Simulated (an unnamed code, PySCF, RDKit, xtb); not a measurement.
# C4H8OS3: which of the isomers drawn lies lowest?, part 2 of 3

Which of a sample of isomers of C4H8OS3 is the most stable in the gas at 298.15 K, and what are its properties? The sample is small against all isomers, and the most stable one of this formula need not be in it.

xtb, the unnamed code and PySCF; isolated molecules. The steps go on from the part before.

## Step 6: Ranking at r2SCAN-D4/def2-SVP

```csv
label,spin,r2SCAN-D4/def2-SVP (kcal/mol),"r2SCAN-D4/def2-SVP, relaxed (kcal/mol)",time
c112a,singlet,0.0,0.0,29 s
c555a,singlet,20.5,19.6,42 s
c381a,singlet,24.5,23.4,37 s
```

c112a: Bond lengths: C3–C4 1.534 Å, C2–O5 1.389 Å, C3–O5 1.424 Å, C1–S6 1.816 Å, C2–S6 1.835 Å, C4–S7 1.840 Å, C2–S8 1.868 Å, S7–S8 2.076 Å, C1–H9 1.101 Å, C1–H10 1.099 Å, C1–H11 1.100 Å, C2–H12 1.102 Å, C3–H13 1.101 Å, C3–H14 1.103 Å, C4–H15 1.103 Å, C4–H16 1.103 Å. Some angles: C3–C4–S7 111.5°, C4–C3–O5 111.2°, C2–O5–C3 114.8°, O5–C2–S6 114.6°, O5–C2–S8 113.2°, S6–C2–S8 103.0°, C1–S6–C2 97.5°, C4–S7–S8 98.8°, C2–S8–S7 96.6°, C3–C4–H15 110.5°.

c555a: Bond lengths: C3–C4 1.518 Å, C1–S6 1.824 Å, C2–S6 1.911 Å, O5–S6 1.508 Å, C2–S7 1.829 Å, C3–S7 1.834 Å, C2–S8 1.800 Å, C4–S8 1.830 Å, C1–H9 1.099 Å, C1–H10 1.101 Å, C1–H11 1.101 Å, C2–H12 1.104 Å, C3–H13 1.102 Å, C3–H14 1.101 Å, C4–H15 1.102 Å, C4–H16 1.099 Å. Some angles: C3–C4–S8 106.9°, C4–C3–S7 108.8°, C1–S6–C2 96.3°, C1–S6–O5 105.2°, C2–S6–O5 106.7°, S6–C2–S7 106.4°, S6–C2–S8 112.4°, S7–C2–S8 110.4°, C2–S7–C3 96.6°, C2–S8–C4 92.9°.

c381a: Bond lengths: C2–C3 1.527 Å, C1–S6 1.828 Å, C2–S6 1.871 Å, O5–S6 1.509 Å, C3–S7 1.816 Å, C4–S7 1.811 Å, C2–S8 1.826 Å, C4–S8 1.842 Å, C1–H9 1.100 Å, C1–H10 1.100 Å, C1–H11 1.099 Å, C2–H12 1.104 Å, C3–H13 1.100 Å, C3–H14 1.105 Å, C4–H15 1.100 Å, C4–H16 1.102 Å. Some angles: C2–C3–S7 108.3°, C3–C2–S6 106.6°, C3–C2–S8 110.2°, S6–C2–S8 111.6°, C1–S6–C2 96.2°, C1–S6–O5 106.0°, C2–S6–O5 104.6°, C3–S7–C4 91.2°, S7–C4–S8 108.5°, C2–S8–C4 96.1°.

## Step 7: Vibrations and thermal terms

The lowest few in one piece go on as finalists. In this search the thermal terms come from GFN2-xTB at its own nearest minimum. The first, c112a:

Contents of start.xyz:

```xyz
16
c112a
C      1.555857    -0.878363     0.066890
C      0.374668     0.653108    -1.882583
C     -1.777979     1.311902    -1.144014
C     -2.357517     2.234092    -2.224785
O     -0.367005     1.467452    -1.036980
S      0.463273    -1.105774    -1.366195
S     -1.189042     2.440277    -3.630682
S     -0.331214     0.549847    -3.608665
H      2.573655    -0.595357    -0.242383
H      1.597020    -1.840420     0.596519
H      1.137649    -0.115054     0.739015
H      1.390512     1.080125    -1.905438
H     -2.203107     1.568527    -0.161567
H     -2.020362     0.256429    -1.355991
H     -3.333641     1.856087    -2.571966
H     -2.492124     3.259329    -1.842259
```

Command:

```sh
$ xtb start.xyz --gfn 2 --ohess tight
```

The log of the run, shortened:

```text
[...]
         ::                     SUMMARY                     ::
         :::::::::::::::::::::::::::::::::::::::::::::::::::::
         :: total energy             -26.449914450385 Eh    ::
         :: gradient norm              0.000171696582 Eh/a0 ::
         :: HOMO-LUMO gap              3.091007432823 eV    ::
         ::.................................................::
         :: SCC energy               -26.647491729936 Eh    ::
         :: -> isotropic ES            0.022384397206 Eh    ::
         :: -> anisotropic ES          0.000284782466 Eh    ::
         :: -> anisotropic XC          0.015386774557 Eh    ::
         :: -> dispersion             -0.015743152401 Eh    ::
         :: repulsion energy           0.197577279551 Eh    ::
         :: add. restraining           0.000000000000 Eh    ::
         :: total charge              -0.000000000000 e     ::
         :::::::::::::::::::::::::::::::::::::::::::::::::::::
[...]
          | TOTAL ENERGY              -26.449914450394 Eh   |
          | TOTAL ENTHALPY            -26.322769309499 Eh   |
          | TOTAL FREE ENERGY         -26.369487934237 Eh   |
          | GRADIENT NORM               0.000171677715 Eh/α |
[...]
```

## Step 8: Zero-point energy and free-energy terms

As xtb prints them, at 298.15 K, with its own treatment of low modes:

```csv
label,SMILES,spin,lowest mode (cm⁻¹),zero-point (kcal/mol),G − E (kcal/mol)
c112a,CS[C@@H]1OCCSS1,singlet,46,73.0,50.5
c555a,C[S@](=O)C1SCCS1,singlet,47,72.1,49.7
c381a,C[S@@](=O)[C@@H]1CSCS1,singlet,45,71.9,49.3
```

## Step 9: Last filter: a higher level

Each finalist gets a single point at CCSD(T)/def2-SVP + MP2/def2-TZVPP - MP2/def2-SVP.

c112a, CCSD(T)/def2-SVP:

Contents of input.yaml:

```yaml
crystal:
  periodic: [false, false, false]
  atoms:
    - symbol: C
      position_ang: [1.555857, -0.878363, 0.066890]
    - symbol: C
      position_ang: [0.374668, 0.653108, -1.882583]
    - symbol: C
      position_ang: [-1.777979, 1.311902, -1.144014]
    - symbol: C
      position_ang: [-2.357517, 2.234092, -2.224785]
    - symbol: O
      position_ang: [-0.367005, 1.467452, -1.036980]
    - symbol: S
      position_ang: [0.463273, -1.105774, -1.366195]
    - symbol: S
      position_ang: [-1.189042, 2.440277, -3.630682]
    - symbol: S
      position_ang: [-0.331214, 0.549847, -3.608665]
    - symbol: H
      position_ang: [2.573655, -0.595357, -0.242383]
    - symbol: H
      position_ang: [1.597020, -1.840420, 0.596519]
    - symbol: H
      position_ang: [1.137649, -0.115054, 0.739015]
    - symbol: H
      position_ang: [1.390512, 1.080125, -1.905438]
    - symbol: H
      position_ang: [-2.203107, 1.568527, -0.161567]
    - symbol: H
      position_ang: [-2.020362, 0.256429, -1.355991]
    - symbol: H
      position_ang: [-3.333641, 1.856087, -2.571966]
    - symbol: H
      position_ang: [-2.492124, 3.259329, -1.842259]
basis:
  gaussian:
    orbitals: def2-SVP
correlation:
  method: ccsd_t
  frozen_orbitals: {O: 1, C: 1, H: 0, S: 5}
```

Command:

```sh
$ dft run input.yaml --threads 4 --pin off --max-ram 7830MiB --events-out events.jsonl --progress --plain --runs-dir runs
```

The log of the run, shortened:

```text
Warning: RAYON_NUM_THREADS=4 ignored (pool sized by the plan → 4); use --threads N
Functional definition: HF
  name "HF"
[...]
1612 factors; integrals over basis functions are off by at most 1.5e-3 eV
[...]
mean field -38721.59510064 eV, -1422.9923735089 hartree, gradient 1.9e-6 eV, S^2 0.000000; 0 other end points of the search recorded, 0 dependent functions left out
20 core orbitals not correlated: weight in the atoms' cores, before any rotation towards them, 1.000 or more for the frozen orbitals, at most 0.000 for the correlated occupied ones
reference -38721.59510064 eV, -1422.9923735089 hartree; 24, 24 occupied and 120, 120 virtual orbitals, 1612 factors
second order -30.82377665 eV of doubles, -0.00000000 eV of singles
cycle   1  -31.97676018 eV  change    -1.2e0 eV  update   1.3e-1
[...]
cycle   9  -33.03361065 eV  change   -2.6e-5 eV  update   4.4e-5
perturbative correction -1.14193993 eV, -0.0419655183 hartree
Total energy: -38755.77065122 eV, -1424.2483018277 hartree
```

It took 62 s on 4 threads of Arm Neoverse V1, shared host; peak memory 1.7 GiB.

## Step 10: c112a at MP2/def2-TZVPP

Contents of input.yaml:

```yaml
basis:
  gaussian:
    orbitals: def2-TZVPP
crystal:
  periodic: [false, false, false]
  atoms:
    - {symbol: C, position_ang: [1.555857, -0.878363, 0.066890]}
    - {symbol: C, position_ang: [0.374668, 0.653108, -1.882583]}
    - {symbol: C, position_ang: [-1.777979, 1.311902, -1.144014]}
    - {symbol: C, position_ang: [-2.357517, 2.234092, -2.224785]}
    - {symbol: O, position_ang: [-0.367005, 1.467452, -1.036980]}
    - {symbol: S, position_ang: [0.463273, -1.105774, -1.366195]}
    - {symbol: S, position_ang: [-1.189042, 2.440277, -3.630682]}
    - {symbol: S, position_ang: [-0.331214, 0.549847, -3.608665]}
    - {symbol: H, position_ang: [2.573655, -0.595357, -0.242383]}
    - {symbol: H, position_ang: [1.597020, -1.840420, 0.596519]}
    - {symbol: H, position_ang: [1.137649, -0.115054, 0.739015]}
    - {symbol: H, position_ang: [1.390512, 1.080125, -1.905438]}
    - {symbol: H, position_ang: [-2.203107, 1.568527, -0.161567]}
    - {symbol: H, position_ang: [-2.020362, 0.256429, -1.355991]}
    - {symbol: H, position_ang: [-3.333641, 1.856087, -2.571966]}
    - {symbol: H, position_ang: [-2.492124, 3.259329, -1.842259]}
correlation:
  method: mp2
  frozen_orbitals: {O: 1, C: 1, H: 0, S: 5}
```

Command:

```sh
$ dft run input.yaml --threads 4 --pin off --max-ram 7830MiB --events-out events.jsonl --progress --plain --runs-dir runs
```

The log of the run, shortened:

```text
Warning: RAYON_NUM_THREADS=4 ignored (pool sized by the plan → 4); use --threads N
[... 2 set-up lines as earlier in the session ...]
[...]
2323 factors; integrals over basis functions are off by at most 1.2e-3 eV
[...]
mean field -38740.26623214 eV, -1423.6785249356 hartree, gradient 2.3e-6 eV, S^2 0.000000; 0 other end points of the search recorded, 0 dependent functions left out
20 core orbitals not correlated: weight in the atoms' cores, before any rotation towards them, 1.000 or more for the frozen orbitals, at most 0.000 for the correlated occupied ones
reference -38740.26623214 eV, -1423.6785249356 hartree; 24, 24 occupied and 349, 349 virtual orbitals, 2323 factors
second order -39.29982367 eV of doubles, -0.00000000 eV of singles
Total energy: -38779.56605581 eV, -1425.1227668170 hartree
```

It took 22 s on 4 threads of Arm Neoverse V1, shared host; peak memory 1.7 GiB.

## Step 11: c555a at CCSD(T)/def2-SVP

Contents of input.yaml:

```yaml
crystal:
  periodic: [false, false, false]
  atoms:
    - symbol: C
      position_ang: [0.304811, -1.027537, -3.349947]
    - symbol: C
      position_ang: [0.461826, 1.163152, -1.643336]
    - symbol: C
      position_ang: [-0.794325, 2.355976, 0.473990]
    - symbol: C
      position_ang: [-1.807714, 1.645760, -0.404913]
    - symbol: O
      position_ang: [-0.688159, -1.224412, -0.897620]
    - symbol: S
      position_ang: [0.573125, -0.742891, -1.568620]
    - symbol: S
      position_ang: [0.886142, 1.770631, 0.028859]
    - symbol: S
      position_ang: [-1.177300, 1.735270, -2.120351]
    - symbol: H
      position_ang: [0.242844, -2.117357, -3.475503]
    - symbol: H
      position_ang: [1.141186, -0.623000, -3.940171]
    - symbol: H
      position_ang: [-0.654390, -0.558776, -3.619414]
    - symbol: H
      position_ang: [1.207973, 1.505073, -2.381005]
    - symbol: H
      position_ang: [-0.954319, 2.116438, 1.537772]
    - symbol: H
      position_ang: [-0.836972, 3.447962, 0.337378]
    - symbol: H
      position_ang: [-2.786677, 2.150857, -0.389542]
    - symbol: H
      position_ang: [-1.915561, 0.585957, -0.135065]
basis:
  gaussian:
    orbitals: def2-SVP
correlation:
  method: ccsd_t
  frozen_orbitals: {O: 1, C: 1, H: 0, S: 5}
```

Command:

```sh
$ dft run input.yaml --threads 4 --pin off --max-ram 7830MiB --events-out events.jsonl --progress --plain --runs-dir runs
```

The log of the run, shortened:

```text
Warning: RAYON_NUM_THREADS=4 ignored (pool sized by the plan → 4); use --threads N
[... 2 set-up lines as earlier in the session ...]
[...]
1605 factors; integrals over basis functions are off by at most 1.2e-3 eV
[...]
mean field -38720.15487644 eV, -1422.9394462455 hartree, gradient 2.1e-6 eV, S^2 0.000000; 0 other end points of the search recorded, 0 dependent functions left out
20 core orbitals not correlated: weight in the atoms' cores, before any rotation towards them, 1.000 or more for the frozen orbitals, at most 0.000 for the correlated occupied ones
reference -38720.15487644 eV, -1422.9394462455 hartree; 24, 24 occupied and 120, 120 virtual orbitals, 1605 factors
second order -31.37897664 eV of doubles, -0.00000000 eV of singles
cycle   1  -32.19115638 eV  change   -8.1e-1 eV  update   1.5e-1
[...]
cycle  10  -33.34968122 eV  change   -4.8e-6 eV  update   4.0e-5
perturbative correction -1.23086081 eV, -0.0452333003 hartree
Total energy: -38754.73541846 eV, -1424.2102577252 hartree
```

Run time: 65 s. Hardware: 4 threads of Arm Neoverse V1, shared host; peak memory 1.7 GiB.

## Step 12: Free energies and the winner

Energies in kcal/mol from c112a; G adds the thermal terms to the CCSD(T)/def2-SVP + MP2/def2-TZVPP - MP2/def2-SVP energy. The columns left of the relaxed level are at the tight-binding geometries.

```csv
label,SMILES,spin,GFN2-xTB,HF/STO-3G,r2SCAN-D4/def2-SVP,"r2SCAN-D4/def2-SVP, relaxed",HF/def2-SVP,MP2/def2-SVP,CCSD(T)/def2-SVP + MP2/def2-TZVPP - MP2/def2-SVP,G,share at equilibrium,T1
c112a,CS[C@@H]1OCCSS1,singlet,0.0,0.0,0.0,0.0,0.0,0.0,0.0,0.0,100.0 %,0.012
c555a,C[S@](=O)C1SCCS1,singlet,21.2,105.1,20.5,19.6,33.2,20.4,8.5,7.7,< 0.1 %,0.015
c381a,C[S@@](=O)[C@@H]1CSCS1,singlet,22.3,107.7,24.5,23.4,34.2,23.8,9.6,8.5,< 0.1 %,0.014
```

Lowest found: c112a, `CS[C@@H]1OCCSS1`, a singlet. Bond lengths: C3–C4 1.534 Å, C2–O5 1.389 Å, C3–O5 1.424 Å, C1–S6 1.816 Å, C2–S6 1.835 Å, C4–S7 1.840 Å, C2–S8 1.868 Å, S7–S8 2.076 Å, C1–H9 1.101 Å, C1–H10 1.099 Å, C1–H11 1.100 Å, C2–H12 1.102 Å, C3–H13 1.101 Å, C3–H14 1.103 Å, C4–H15 1.103 Å, C4–H16 1.103 Å. Some angles: C3–C4–S7 111.5°, C4–C3–O5 111.2°, C2–O5–C3 114.8°, O5–C2–S6 114.6°, O5–C2–S8 113.2°, S6–C2–S8 103.0°, C1–S6–C2 97.5°, C4–S7–S8 98.8°, C2–S8–S7 96.6°, C3–C4–H15 110.5°.

```xyz
16

C     1.5559   -0.8784    0.0669
C     0.3747    0.6531   -1.8826
C    -1.7780    1.3119   -1.1440
C    -2.3575    2.2341   -2.2248
O    -0.3670    1.4675   -1.0370
S     0.4633   -1.1058   -1.3662
S    -1.1890    2.4403   -3.6307
S    -0.3312    0.5498   -3.6087
H     2.5737   -0.5954   -0.2424
H     1.5970   -1.8404    0.5965
H     1.1376   -0.1151    0.7390
H     1.3905    1.0801   -1.9054
H    -2.2031    1.5685   -0.1616
H    -2.0204    0.2564   -1.3560
H    -3.3336    1.8561   -2.5720
H    -2.4921    3.2593   -1.8423
```

## Step 13: Density, orbitals and dipole (PBE0/def2-SVPD)

Contents of input.yaml:

```yaml
crystal:
  periodic: [false, false, false]
  atoms:
    - symbol: C
      position_ang: [1.555857, -0.878363, 0.066890]
    - symbol: C
      position_ang: [0.374668, 0.653108, -1.882583]
    - symbol: C
      position_ang: [-1.777979, 1.311902, -1.144014]
    - symbol: C
      position_ang: [-2.357517, 2.234092, -2.224785]
    - symbol: O
      position_ang: [-0.367005, 1.467452, -1.036980]
    - symbol: S
      position_ang: [0.463273, -1.105774, -1.366195]
    - symbol: S
      position_ang: [-1.189042, 2.440277, -3.630682]
    - symbol: S
      position_ang: [-0.331214, 0.549847, -3.608665]
    - symbol: H
      position_ang: [2.573655, -0.595357, -0.242383]
    - symbol: H
      position_ang: [1.597020, -1.840420, 0.596519]
    - symbol: H
      position_ang: [1.137649, -0.115054, 0.739015]
    - symbol: H
      position_ang: [1.390512, 1.080125, -1.905438]
    - symbol: H
      position_ang: [-2.203107, 1.568527, -0.161567]
    - symbol: H
      position_ang: [-2.020362, 0.256429, -1.355991]
    - symbol: H
      position_ang: [-3.333641, 1.856087, -2.571966]
    - symbol: H
      position_ang: [-2.492124, 3.259329, -1.842259]
basis:
  gaussian:
    orbitals: def2-SVPD
magnetization:
  spin_polarized: false
hamiltonian:
  xc: pbe0
output:
  forces: true
  orbitals: {seedname: orbitals}
```

Command:

```sh
$ dft run input.yaml --threads 4 --pin off --max-ram 7830MiB --events-out events.jsonl --progress --plain --runs-dir runs
```

The log of the run, shortened:

```text
Warning: RAYON_NUM_THREADS=4 ignored (pool sized by the plan → 4); use --threads N
Functional definition: PBE0
  name "PBE0"
[...]
2198 factors; their error is unknown
[...]
mean field -38798.75758805 eV, -1425.8280426184 hartree, gradient 5.7e-5 eV, S^2 0.000000; 0 other end points of the search recorded, 0 dependent functions left out
[...]
reference -38798.75763910 eV, -1425.8280444945 hartree; 44, 44 occupied and 204, 204 virtual orbitals, 2198 factors
[...]
Atom 11 at     1.390512     1.080125    -1.905438 Å, force    -0.132876    -0.056114    -0.035000 eV/Å
Atom 12 at    -2.203107     1.568527    -0.161567 Å, force     0.052113    -0.029345    -0.091784 eV/Å
Atom 13 at    -2.020362     0.256429    -1.355991 Å, force     0.037521     0.108494     0.028162 eV/Å
Atom 14 at    -3.333641     1.856087    -2.571966 Å, force     0.113378     0.017516     0.010761 eV/Å
Atom 15 at    -2.492124     3.259329    -1.842259 Å, force     0.007377    -0.088648     0.000408 eV/Å
Dipole moment:    -0.116688     0.074948     0.554942 e Å
```

It took 11 s on 4 threads of Arm Neoverse V1, shared host; peak memory 1.2 GiB.

(Continued in part 3 of 3.)
